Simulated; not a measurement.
# SbC2: what a guessed cell relaxes into, part 2 of 3

Where does this trial cell of SbC2 go when cell and atoms are let free?

DFT PBE, scalar-relativistic, plane waves, PAW.

## 3. A loose first relaxation

input.yaml, as its differences from that of step 2:

```diff
@@ -25 +25,6 @@
   eigenvalues: true
+relax:
+  adjacent_minimum: "off"
+  f_tol: 0.04
+  max_steps: 70
+  cell: { stress_tol: 0.4 }
```

The run is started by

```bash
$ dft run input.yaml --threads 1 --pin off --max-ram 2560MiB --backend cpu --events-out ev --progress --plain --runs-dir out
```

What it wrote:

```text
Warning: RAYON_NUM_THREADS=1 ignored (pool sized by the plan → 1); use --threads N
Engine: dft, x86_64-unknown-linux-gnu
Pseudopotentials: kind: paw
Pseudopotential: Sb, paw, valence charge 15, recommended cutoff 420 eV (normal), Sb.paw
Pseudopotential: C, paw, valence charge 4, recommended cutoff 420 eV (normal), C.paw
Functional definition: PBE
  parameter kappa = 0.804
  parameter beta = 0.06672455060314922
  exchange = pbe_x(kappa = kappa, mu = beta*pi^2/3)
  correlation = pbe_c(beta = beta)
Crystal: 6 atoms, lattice volume = 72.586 Å³
Basis set: ecut = 420 eV, 1407 PW (Γ), exchange–correlation on 60×60×60 points (8 copies of the dense FFT grid, shifted against one another)
Bands: 29, of which v1, the nominal top of the filled ones, is band 23 counted from 1 (22 counted from 0)
Symmetry: 16 space group operations
Space group: P42/mmc (ITA 131), of the structure as read, at distance tolerance 4.2e-5 Å
k-points: 18 of 64
Non-local potential: Sb, projectors of the file, l = 0: 2, l = 1: 2, l = 2: 2, l = 3: 2
Non-local potential: C, projectors of the file, l = 0: 2, l = 1: 2, l = 2: 1
PAW form: soft (Blöchl's): semilocal exchange-correlation on the pseudo side does not see the compensation charge
PAW one-centre angular grid: Sb, 590 points (default); XC on 64 Gauss nodes
PAW one-centre angular grid: C, 110 points (default); XC on 64 Gauss nodes
Initial density: superposition of atomic densities (neutral atoms: chi_scale 0, normalization atom), corrected by the library's trained network
Initial wavefunctions: pseudopotential atomic-orbital guess
Functional: x = pbe(κ = 0.804, μ = 0.2195149727645171), c = pbe(β = 0.06672455060314922)
SCF iter   1: F=—  HF=-13948.766302 eV  |F-HF|=—  |Δ(HF+E_count)|=         —  Δρ=7.97e-3  dr2=5.69e-2  ethr=1.77e-3  ⟨swp⟩=6.9  Hψ=2473  notcnv=0
preconditioner: auto → LDOS  [insulator: Δε(μ)=0.128 eV  Ē_g=10.178 eV  σ=0.100 eV  W_gap=0.57  n_scr=18 (ndim 8)  ℏωp=22.2 eV  f_vac=0.025  D(μ)=2.56/eV (n_scr^D=18)  ε∞_Penn≈5.8  β→1.0]
SCF iter   2: F=—  HF=-13948.754023 eV  |F-HF|=—  |Δ(HF+E_count)|=   1.23e-2  Δρ=3.26e-3  dr2=6.76e-3  ethr=1.24e-4  ⟨swp⟩=2.0  Hψ=959  notcnv=0  defer=20
SCF iter   3: F=—  HF=-13948.752485 eV  |F-HF|=—  |Δ(HF+E_count)|=   1.54e-3  Δρ=8.07e-4  dr2=5.49e-4  ethr=1.47e-5  ⟨swp⟩=2.0  Hψ=711  notcnv=0  defer=21
SCF iter   4: F=—  HF=-13948.752344 eV  |F-HF|=—  |Δ(HF+E_count)|=   1.41e-4  Δρ=1.54e-4  dr2=2.24e-5  ethr=1.19e-6  ⟨swp⟩=2.0  Hψ=680  notcnv=0  defer=20
SCF iter   5: F=—  HF=-13948.752391 eV  |F-HF|=—  |Δ(HF+E_count)|=   4.64e-5  Δρ=2.24e-5  dr2=4.47e-7  ethr=4.87e-8  ⟨swp⟩=2.0  Hψ=724  notcnv=0  defer=20
SCF iter   6: F=-13948.752391 eV  HF=-13948.752391 eV  |F-HF|=3.56e-9  |Δ(HF+E_count)|=   3.11e-8  Δρ=3.61e-6  dr2=8.50e-9  ethr=2.17e-10  ⟨swp⟩=10.4  Hψ=2781  notcnv=0
SCF 1 converged in 6 iterations: F = -13948.752391 eV  dr2 = 8.50e-9
relax step   1: F+E_penalty+E_count = -13948.75239083 eV  Δ(F+E_penalty+E_count) = +0.000e0 eV  max|allowed force component| = 5.965e0 eV/Å  Δτ_max = 0.0000 Å  P = +77.690 GPa  Ω = 72.586 Å³  (6 SCF iters, dr2 threshold 1.00e-7 eV, accepted)
Crystal: 6 atoms, lattice volume = 79.347 Å³
Basis set: ecut = 420 eV, 1535 PW (Γ), exchange–correlation on 60×60×60 points (8 copies of the dense FFT grid, shifted against one another)
Initial density: handed on by an earlier stage of this run
Initial wavefunctions: those handed on with the density
iter 1 solved again at ethr=1.50e-4 eV; its pass at ethr=3.10e-3 eV (dr2=6.91e-2 eV) is discarded
SCF iter   1: F=—  HF=-13953.597330 eV  |F-HF|=—  |Δ(HF+E_count)|=         —  Δρ=9.59e-3  dr2=6.86e-2  ethr=1.50e-4  ⟨swp⟩=1.4  Hψ=3183  notcnv=0
preconditioner: auto → LDOS  [insulator: Δε(μ)=0.117 eV  Ē_g=9.984 eV  σ=0.100 eV  W_gap=0.50  n_scr=18 (ndim 8)  ℏωp=21.3 eV  f_vac=0.056  D(μ)=2.17/eV (n_scr^D=18)  ε∞_Penn≈5.5  β→1.0]
SCF iter   2: F=—  HF=-13953.589950 eV  |F-HF|=—  |Δ(HF+E_count)|=   7.38e-3  Δρ=4.66e-3  dr2=1.91e-2  ethr=1.49e-4  ⟨swp⟩=2.2  Hψ=851  notcnv=0
SCF iter   3: F=—  HF=-13953.583401 eV  |F-HF|=—  |Δ(HF+E_count)|=   6.55e-3  Δρ=7.49e-4  dr2=4.44e-4  ethr=4.15e-5  ⟨swp⟩=2.0  Hψ=734  notcnv=0
SCF iter   4: F=—  HF=-13953.583335 eV  |F-HF|=—  |Δ(HF+E_count)|=   6.63e-5  Δρ=1.19e-4  dr2=9.06e-6  ethr=9.65e-7  ⟨swp⟩=2.0  Hψ=743  notcnv=0
SCF iter   5: F=—  HF=-13953.583337 eV  |F-HF|=—  |Δ(HF+E_count)|=   2.08e-6  Δρ=3.48e-5  dr2=7.09e-7  ethr=1.30e-9  ⟨swp⟩=8.4  Hψ=2711  notcnv=0
SCF iter   6: F=-13953.583337 eV  HF=-13953.583337 eV  |F-HF|=6.71e-9  |Δ(HF+E_count)|=   2.88e-7  Δρ=4.63e-6  dr2=1.21e-8  ethr=1.30e-9  ⟨swp⟩=5.4  Hψ=2131  notcnv=0
the search or the solves at the SCF's close seem to have found levels that the self-consistency loop had missed (the run counts 1). By its estimate they hold under 1e-12 electrons; where the run keeps them, the occupations were computed again with them
SCF 2 converged in 6 iterations: F = -13953.583337 eV  dr2 = 1.21e-8
relax step   2: F+E_penalty+E_count = -13953.58333661 eV  Δ(F+E_penalty+E_count) = -4.831e0 eV  max|allowed force component| = 6.397e0 eV/Å  Δτ_max = 0.0794 Å  P = +44.284 GPa  Ω = 79.347 Å³  energy of the carried Pulay correction = -1.414e-2 eV  (6 SCF iters, dr2 threshold 6.00e-7 eV, accepted)
Crystal: 6 atoms, lattice volume = 85.475 Å³
Basis set: ecut = 420 eV, 1653 PW (Γ), exchange–correlation on 60×60×60 points (8 copies of the dense FFT grid, shifted against one another)
iter 1 solved again at ethr=2.98e-3 eV; its pass at ethr=3.10e-3 eV (dr2=1.37e0 eV) is discarded
SCF iter   1: F=—  HF=-13960.491941 eV  |F-HF|=—  |Δ(HF+E_count)|=         —  Δρ=4.01e-2  dr2=1.38e0  ethr=2.98e-3  ⟨swp⟩=1.1  Hψ=3170  notcnv=0
preconditioner: auto → LDOS  [insulator: Δε(μ)=0.278 eV  Ē_g=10.616 eV  σ=0.100 eV  W_gap=0.66  n_scr=18 (ndim 8)  ℏωp=20.5 eV  f_vac=0.078  D(μ)=1.20/eV (n_scr^D=6)  ε∞_Penn≈4.7  β→1.0]
SCF iter   2: F=—  HF=-13960.134409 eV  |F-HF|=—  |Δ(HF+E_count)|=   3.58e-1  Δρ=1.64e-2  dr2=2.82e-1  ethr=2.98e-3  ⟨swp⟩=3.0  Hψ=950  notcnv=0
SCF iter   3: F=—  HF=-13960.026390 eV  |F-HF|=—  |Δ(HF+E_count)|=   1.08e-1  Δρ=1.36e-3  dr2=7.64e-4  ethr=6.13e-4  ⟨swp⟩=2.1  Hψ=965  notcnv=0  defer=22
SCF iter   4: F=—  HF=-13960.026566 eV  |F-HF|=—  |Δ(HF+E_count)|=   1.77e-4  Δρ=2.83e-4  dr2=5.08e-5  ethr=1.66e-6  ⟨swp⟩=2.1  Hψ=912  notcnv=0  defer=22
SCF iter   5: F=—  HF=-13960.026688 eV  |F-HF|=—  |Δ(HF+E_count)|=   1.22e-4  Δρ=4.01e-5  dr2=7.29e-7  ethr=1.10e-7  ⟨swp⟩=2.0  Hψ=914  notcnv=0  defer=22
SCF iter   6: F=-13960.026688 eV  HF=-13960.026688 eV  |F-HF|=5.31e-8  |Δ(HF+E_count)|=   2.63e-7  Δρ=1.04e-5  dr2=7.19e-8  ethr=1.30e-9  ⟨swp⟩=10.4  Hψ=2556  notcnv=0
SCF 3 converged in 6 iterations: F = -13960.026688 eV  dr2 = 7.19e-8
relax step   3: F+E_penalty+E_count = -13960.02668834 eV  Δ(F+E_penalty+E_count) = -6.443e0 eV  max|allowed force component| = 2.923e0 eV/Å  Δτ_max = 0.1988 Å  P = +31.538 GPa  Ω = 85.475 Å³  energy of the carried Pulay correction = -2.591e-2 eV  (6 SCF iters, dr2 threshold 6.00e-7 eV, accepted)
[... from here on, the SCF cycles and remarks between the steps are left out ...]
relax step   4: F+E_penalty+E_count = -13960.59480052 eV  Δ(F+E_penalty+E_count) = -5.681e-1 eV  max|allowed force component| = 1.007e1 eV/Å  Δτ_max = 0.1155 Å  P = +37.253 GPa  Ω = 90.960 Å³  energy of the carried Pulay correction = -3.571e-2 eV  (7 SCF iters, dr2 threshold 6.00e-7 eV, accepted)
relax step   5: F+E_penalty+E_count = -13962.70068374 eV  Δ(F+E_penalty+E_count) = -2.106e0 eV  max|allowed force component| = 8.696e-1 eV/Å  Δτ_max = 0.0432 Å  P = +11.086 GPa  Ω = 95.967 Å³  energy of the carried Pulay correction = -4.411e-2 eV  (6 SCF iters, dr2 threshold 6.00e-7 eV, accepted)
relax step   6: F+E_penalty+E_count = -13963.16858948 eV  Δ(F+E_penalty+E_count) = -4.679e-1 eV  max|allowed force component| = 5.255e-1 eV/Å  Δτ_max = 0.0245 Å  P = +3.367 GPa  Ω = 100.932 Å³  energy of the carried Pulay correction = -5.196e-2 eV  (6 SCF iters, dr2 threshold 6.00e-7 eV, accepted)
relax step   7: F+E_penalty+E_count = -13963.24253081 eV  Δ(F+E_penalty+E_count) = -7.394e-2 eV  max|allowed force component| = 4.206e-2 eV/Å  Δτ_max = 0.0206 Å  P = -0.493 GPa  Ω = 103.581 Å³  energy of the carried Pulay correction = -5.598e-2 eV  (5 SCF iters, dr2 threshold 6.00e-7 eV, accepted)
relax step   8: F+E_penalty+E_count = -13963.24734471 eV  Δ(F+E_penalty+E_count) = -4.814e-3 eV  max|allowed force component| = 1.991e-2 eV/Å  Δτ_max = 0.0034 Å  P = +0.043 GPa  Ω = 103.336 Å³  energy of the carried Pulay correction = -5.561e-2 eV  (4 SCF iters, dr2 threshold 6.00e-7 eV, accepted)
relax step   9: F+E_penalty+E_count = -13963.80876337 eV  Δ(F+E_penalty+E_count) = -5.614e-1 eV  max|allowed force component| = 4.789e-1 eV/Å  Δτ_max = 0.0000 Å  P = +5.054 GPa  Ω = 103.336 Å³  stress off target by 1.04e1 GPa  SCF on the basis re-selected at this cell (its energy is not comparable with the rows above)  (7 SCF iters)
relax step  10: F+E_penalty+E_count = -13964.01200028 eV  Δ(F+E_penalty+E_count) = -2.032e-1 eV  max|allowed force component| = 1.713e-1 eV/Å  Δτ_max = 0.0204 Å  P = +1.815 GPa  Ω = 107.873 Å³  energy of the carried Pulay correction = -6.880e-3 eV  (5 SCF iters, dr2 threshold 6.00e-7 eV, accepted)
relax step  11: F+E_penalty+E_count = -13964.09926287 eV  Δ(F+E_penalty+E_count) = -8.726e-2 eV  max|allowed force component| = 1.997e-1 eV/Å  Δτ_max = 0.0187 Å  P = +0.715 GPa  Ω = 110.888 Å³  energy of the carried Pulay correction = -1.258e-2 eV  (5 SCF iters, dr2 threshold 6.00e-7 eV, accepted)
relax step  12: F+E_penalty+E_count = -13964.15707675 eV  Δ(F+E_penalty+E_count) = -5.781e-2 eV  max|allowed force component| = 2.622e-1 eV/Å  Δτ_max = 0.0162 Å  P = -0.500 GPa  Ω = 112.562 Å³  energy of the carried Pulay correction = -1.597e-2 eV  (5 SCF iters, dr2 threshold 6.00e-7 eV, accepted)
relax step  13: F+E_penalty+E_count = -13964.21838819 eV  Δ(F+E_penalty+E_count) = -6.131e-2 eV  max|allowed force component| = 3.964e-2 eV/Å  Δτ_max = 0.0108 Å  P = -1.509 GPa  Ω = 112.284 Å³  energy of the carried Pulay correction = -1.484e-2 eV  (6 SCF iters, dr2 threshold 6.00e-7 eV, accepted)
relax step  14: F+E_penalty+E_count = -13964.27029059 eV  Δ(F+E_penalty+E_count) = -5.190e-2 eV  max|allowed force component| = 3.210e-1 eV/Å  Δτ_max = 0.0154 Å  P = +0.830 GPa  Ω = 109.217 Å³  energy of the carried Pulay correction = -7.671e-3 eV  (7 SCF iters, dr2 threshold 6.00e-7 eV, accepted)
relax step  15: F+E_penalty+E_count = -13964.17929359 eV  Δ(F+E_penalty+E_count) = +9.100e-2 eV  max|allowed force component| = 1.495e0 eV/Å  Δτ_max = 0.0014 Å  P = -3.423 GPa  Ω = 113.169 Å³  energy of the carried Pulay correction = -1.606e-2 eV  (7 SCF iters, dr2 threshold 6.00e-7 eV, rejected (line search))
relax step  16: F+E_penalty+E_count = -13964.27133808 eV  Δ(F+E_penalty+E_count) = -1.047e-3 eV  max|allowed force component| = 3.160e-1 eV/Å  Δτ_max = 0.0117 Å  P = -0.218 GPa  Ω = 108.695 Å³  energy of the carried Pulay correction = -6.880e-3 eV  (8 SCF iters, accepted)
relax step  17: F+E_penalty+E_count = -13964.27352437 eV  Δ(F+E_penalty+E_count) = -2.186e-3 eV  max|allowed force component| = 1.283e-1 eV/Å  Δτ_max = 0.0061 Å  P = +0.231 GPa  Ω = 109.190 Å³  energy of the carried Pulay correction = -7.755e-3 eV  (5 SCF iters, dr2 threshold 6.00e-7 eV, accepted)
relax step  18: F+E_penalty+E_count = -13964.27370221 eV  Δ(F+E_penalty+E_count) = -1.778e-4 eV  max|allowed force component| = 9.760e-3 eV/Å  Δτ_max = 0.0004 Å  P = +0.048 GPa  Ω = 109.388 Å³  energy of the carried Pulay correction = -8.114e-3 eV  (4 SCF iters, dr2 threshold 6.00e-7 eV, accepted)
relax step  19: F+E_penalty+E_count = -13964.34306047 eV  Δ(F+E_penalty+E_count) = -6.936e-2 eV  max|allowed force component| = 1.112e-1 eV/Å  Δτ_max = 0.0000 Å  P = +0.605 GPa  Ω = 109.388 Å³  stress off target by 1.72e0 GPa  SCF on the basis re-selected at this cell (its energy is not comparable with the rows above)  (6 SCF iters)
relax step  20: F+E_penalty+E_count = -13964.38425998 eV  Δ(F+E_penalty+E_count) = -4.120e-2 eV  max|allowed force component| = 2.197e-1 eV/Å  Δτ_max = 0.0146 Å  P = +0.409 GPa  Ω = 111.686 Å³  energy of the carried Pulay correction = -2.574e-3 eV  (6 SCF iters, dr2 threshold 6.00e-7 eV, accepted)
relax step  21: F+E_penalty+E_count = -13964.40005827 eV  Δ(F+E_penalty+E_count) = -1.580e-2 eV  max|allowed force component| = 2.295e-1 eV/Å  Δτ_max = 0.0167 Å  P = -0.370 GPa  Ω = 115.379 Å³  energy of the carried Pulay correction = -8.170e-3 eV  (5 SCF iters, dr2 threshold 6.00e-7 eV, accepted)
relax step  22: F+E_penalty+E_count = -13964.40293457 eV  Δ(F+E_penalty+E_count) = -2.876e-3 eV  max|allowed force component| = 2.323e-1 eV/Å  Δτ_max = 0.0053 Å  P = +0.659 GPa  Ω = 113.723 Å³  energy of the carried Pulay correction = -4.856e-3 eV  (5 SCF iters, dr2 threshold 6.00e-7 eV, rejected (line search))
relax step  23: F+E_penalty+E_count = -13964.40787860 eV  Δ(F+E_penalty+E_count) = -7.820e-3 eV  max|allowed force component| = 9.577e-2 eV/Å  Δτ_max = 0.0016 Å  P = +0.120 GPa  Ω = 113.819 Å³  energy of the carried Pulay correction = -5.311e-3 eV  (6 SCF iters, accepted)
relax step  24: F+E_penalty+E_count = -13964.40778659 eV  Δ(F+E_penalty+E_count) = +9.201e-5 eV  max|allowed force component| = 9.769e-3 eV/Å  Δτ_max = 0.0021 Å  P = +0.005 GPa  Ω = 114.292 Å³  energy of the carried Pulay correction = -6.059e-3 eV  (4 SCF iters, dr2 threshold 5.73e-7 eV, accepted)
Basis set: ecut = 420 eV, 2239 PW (Γ), exchange–correlation on 54×54×96 points (8 copies of the dense FFT grid, shifted against one another)
iter 1 solved again at ethr=2.16e-7 eV; its pass at ethr=3.10e-3 eV (dr2=9.91e-5 eV) is discarded
SCF iter   1: F=—  HF=-13964.417718 eV  |F-HF|=—  |Δ(HF+E_count)|=         —  Δρ=2.96e-4  dr2=1.14e-5  ethr=2.16e-7  ⟨swp⟩=3.2  Hψ=3703  notcnv=0
preconditioner: auto → LDOS  [insulator: Δε(μ)=0.102 eV  Ē_g=9.211 eV  σ=0.100 eV  W_gap=0.53  n_scr=20 (ndim 8)  ℏωp=17.7 eV  f_vac=0.126  D(μ)=1.82/eV (n_scr^D=6)  ε∞_Penn≈4.7  β→1.0]
SCF iter   2: F=—  HF=-13964.417740 eV  |F-HF|=—  |Δ(HF+E_count)|=   2.20e-5  Δρ=2.45e-5  dr2=5.33e-7  ethr=2.49e-8  ⟨swp⟩=2.0  Hψ=759  notcnv=0
SCF iter   3: F=—  HF=-13964.417736 eV  |F-HF|=—  |Δ(HF+E_count)|=   4.12e-6  Δρ=5.21e-6  dr2=3.53e-8  ethr=1.16e-9  ⟨swp⟩=2.0  Hψ=759  notcnv=0
SCF iter   4: F=-13964.417736 eV  HF=-13964.417736 eV  |F-HF|=2.69e-10  |Δ(HF+E_count)|=   6.76e-9  Δρ=1.05e-6  dr2=8.45e-10  ethr=8.35e-12  ⟨swp⟩=6.8  Hψ=2221  notcnv=0
SCF 25 converged in 4 iterations: F = -13964.417736 eV  dr2 = 8.45e-10
relax step  25: F+E_penalty+E_count = -13964.41773601 eV  Δ(F+E_penalty+E_count) = -9.949e-3 eV  max|allowed force component| = 1.855e-3 eV/Å  Δτ_max = 0.0000 Å  P = +0.018 GPa  Ω = 114.292 Å³  stress off target by 1.65e-1 GPa  SCF on the basis re-selected at this cell (its energy is not comparable with the rows above)  (4 SCF iters)
basis re-selected at this cell: Δ(F+E_penalty+E_count) = -9.949e-3 eV, ΔP = +0.013 GPa vs the last step (what re-selecting the basis moved, of the pressure what is left beyond the Pulay correction that the steps carried, after the strain that the cell walked since its last selection, with what the two solves' SCF thresholds leave and, on support functions, any second-order correction that the steps lacked; it is no measure of the basis error at this ecutwfc). The dense FFT grid was sized anew with the basis: this SCF ran on 27×27×48 points, the steps before it on 30×30×45, so part of this shift can come from that change (see relax.cell in the input reference). This SCF's stress stands 1.65e-1 GPa from its target on what of the cell is left free (relax.cell.stress_tol is 4.00e-1 GPa) and its largest allowed force component is 1.85e-3 eV/Å (relax.f_tol is 4.00e-2 eV/Å): within both
SCF converged after 4 iterations
Free energy (F): -13964.417736 eV
Harris-Foulkes:  -13964.417736 eV  (|F-HF|=2.69e-10)
Internal energy: -13964.408643 eV  (E = F + TS)
E sigma→0 (E₀):  -13964.413190 eV
Entropy (-TS):   -0.009093 eV (-1.515 meV/atom)
Fermi energy:    7.322036 eV
--- Per-component energies (eV) ---
  E_band       = -449.041270
  E_kinetic    = 757.418728
  E_local      = -4322.183855  (includes V_loc(G=0)·N_el)
  E_nonlocal   = 836.157053
  E_hartree    = 1858.566629
  E_xc         = -463.782439
  E_vxc        = -423.193889  (∫ρ·V_xc dr)
  E_paw        = -9546.594868  (= ΣΔE_a)
  E_vpaw       = -1014.372633  (= ΣTr[D̂ρ^β])
  E_aug_tail   = 0.000024  (compensation charges beyond the density's cutoff)
  E_ewald      = -3083.989916
  E_smearing   = -0.009093  (= −TS)
  E_closure    = -0.000000  (closes the sum)
  Σ components = -13964.417736   (vs F -13964.417736, Δ=0.00e0)
--- Forces (eV/Å), atoms counted from 1 ---
  atom   1  Sb     0.00000000     0.00000000     0.00000000
  atom   2  Sb     0.00000000     0.00000000     0.00000000
  atom   3  C      0.00000000     0.00000000    -0.00185499
  atom   4  C      0.00000000     0.00000000     0.00185499
  atom   5  C      0.00000000     0.00000000    -0.00185499
  atom   6  C      0.00000000     0.00000000     0.00185499
  max |Σ_I F_I| component: 0.00e0 eV/Å
--- Stress (GPa, compression-positive) ---
       -0.055852       0.000000       0.000000
        0.000000      -0.055852       0.000000
        0.000000       0.000000       0.164765
  P = ⅓ Tr σ = 0.0177 GPa (0.177 kbar)
--- Band table (eV; the first three rows and the last of 18) ---
  k-point 0: bands = ["-22.6604", "-22.6576", "-22.6553", "-22.6515", "-22.6515", "-22.6371", "-22.6371", "-22.6291", "-22.6281", "-22.6119", "-8.6890", "-7.7290", "-4.7420", "-2.3517", "0.3932", "1.3561", "1.3561", "3.4865", "3.8012", "3.8012", "4.8411", "4.8411", "5.1204", "6.1244", "6.2371", "9.3716", "10.1710", "10.1710", "10.9898"]
  k-point 1: bands = ["-22.6600", "-22.6580", "-22.6495", "-22.6495", "-22.6489", "-22.6392", "-22.6392", "-22.6290", "-22.6283", "-22.6183", "-8.5835", "-7.9234", "-4.4061", "-2.7918", "0.8824", "1.4236", "1.4236", "2.9297", "3.3811", "3.3811", "5.2750", "5.4042", "5.4042", "6.0905", "6.6768", "8.7029", "9.2341", "9.2341", "12.0267"]
  k-point 2: bands = ["-22.6590", "-22.6590", "-22.6457", "-22.6457", "-22.6429", "-22.6429", "-22.6336", "-22.6336", "-22.6286", "-22.6286", "-8.2931", "-8.2931", "-3.6360", "-3.6360", "1.5036", "1.5036", "1.8831", "1.8831", "3.0862", "3.0862", "5.6900", "5.6900", "5.8964", "5.8964", "7.6679", "7.6679", "8.6114", "8.6114", "12.2680"]
  k-point 17: bands = ["-22.6502", "-22.6502", "-22.6460", "-22.6460", "-22.6354", "-22.6354", "-22.6344", "-22.6344", "-22.6264", "-22.6264", "-7.6103", "-7.6103", "-3.4447", "-3.4447", "-1.0651", "-1.0651", "1.7270", "1.7270", "2.7948", "2.7948", "3.0799", "3.0799", "8.4218", "8.4218", "8.8762", "8.8762", "9.7418", "9.7418", "11.8992"]
--- Relaxed structure (22 steps of the walk, 20 accepted, 3 SCFs on fresh bases) ---
  F+E_penalty+E_count = -13964.41773601 eV   max|allowed force component| = 1.855e-3 eV/Å   (the final SCF, on the basis selected at the relaxed cell)
  cell:  # Å, volume = 114.2923 Å³
    - [4.0247804415157, -1.4853490895752912e-33, 0.0]
    - [-5.496961197640842e-34, 4.0247804415157, 0.0]
    - [0.0, 0.0, 7.0555783740140265]
  atoms:
    - { symbol: Sb, position: [0.5, 0.5, 0.7500000000000001] }
    - { symbol: Sb, position: [0.5, 0.5, 0.25] }
    - { symbol: C, position: [0.5, 4.795050260792334e-36, 0.5940954000270903] }
    - { symbol: C, position: [2.0920340250715004e-35, 0.5, 0.9059045999729096] }
    - { symbol: C, position: [2.2312451616751493e-35, 0.5, 0.09409540002709031] }
    - { symbol: C, position: [0.5, -4.3464810428472594e-36, 0.4059045999729098] }
```

Wall time 22 s (1 thread of AMD EPYC 9R45 (Zen 5), shared host); peak memory 0.42 GiB.

Step by step:

```
step  E - E(step 1) (eV/cell)  largest force component (eV/Å)  pressure (GPa)  volume (Å³)
   1                   0.0000                          5.9650           77.69        72.59
   2                  -4.8309                          6.3971           44.28        79.35
   3                 -11.2743                          2.9229           31.54        85.48
   4                 -11.8424                         10.0666           37.25        90.96
   5                 -13.9483                          0.8696           11.09        95.97
   6                 -14.4162                          0.5255            3.37       100.93
   7                 -14.4901                          0.0421           -0.49       103.58
   8                 -14.4950                          0.0199            0.04       103.34
   9                 -15.0564                          0.4789            5.05       103.34
  10                 -15.2596                          0.1713            1.81       107.87
  11                 -15.3469                          0.1997            0.71       110.89
  12                 -15.4047                          0.2622           -0.50       112.56
  13                 -15.4660                          0.0396           -1.51       112.28
  14                 -15.5179                          0.3210            0.83       109.22
  15                 -15.4269                          1.4954           -3.42       113.17
  16                 -15.5189                          0.3160           -0.22       108.70
  17                 -15.5211                          0.1283            0.23       109.19
  18                 -15.5213                          0.0098            0.05       109.39
  19                 -15.5907                          0.1112            0.61       109.39
  20                 -15.6319                          0.2197            0.41       111.69
  21                 -15.6477                          0.2295           -0.37       115.38
  22                 -15.6505                          0.2323            0.66       113.72
  23                 -15.6555                          0.0958            0.12       113.82
  24                 -15.6554                          0.0098            0.00       114.29
  25                 -15.6653                          0.0019            0.02       114.29
```

Step 1 is the start. Steps 9, 19, 25 each repeat the geometry before them on a plane-wave basis chosen anew, so the energy can jump there without any move. Steps 15, 22 were tried and not accepted. The walk judges its steps with a correction for the finite basis (Pulay term) that this column leaves out, so accepted steps can climb here and lower ones be refused.

|  | before | after | change |
| --- | --- | --- | --- |
| a (Å) | 4.053 | 4.025 | -0.7 % |
| b (Å) | 4.053 | 4.025 | -0.7 % |
| c (Å) | 4.419 | 7.056 | +59.7 % |
| volume (Å³/atom) | 12.10 | 19.05 | +57.5 % |
| shortest distance (Å) | 1.832 | 1.328 | -27.5 % |
| space group (0.01 Å) | P4_2/mmc | P4_2/mmc | same |

Forces and stress were held to the start's 16 operations: a distortion of lower symmetry was not tested.

[end of part 2 of 3]
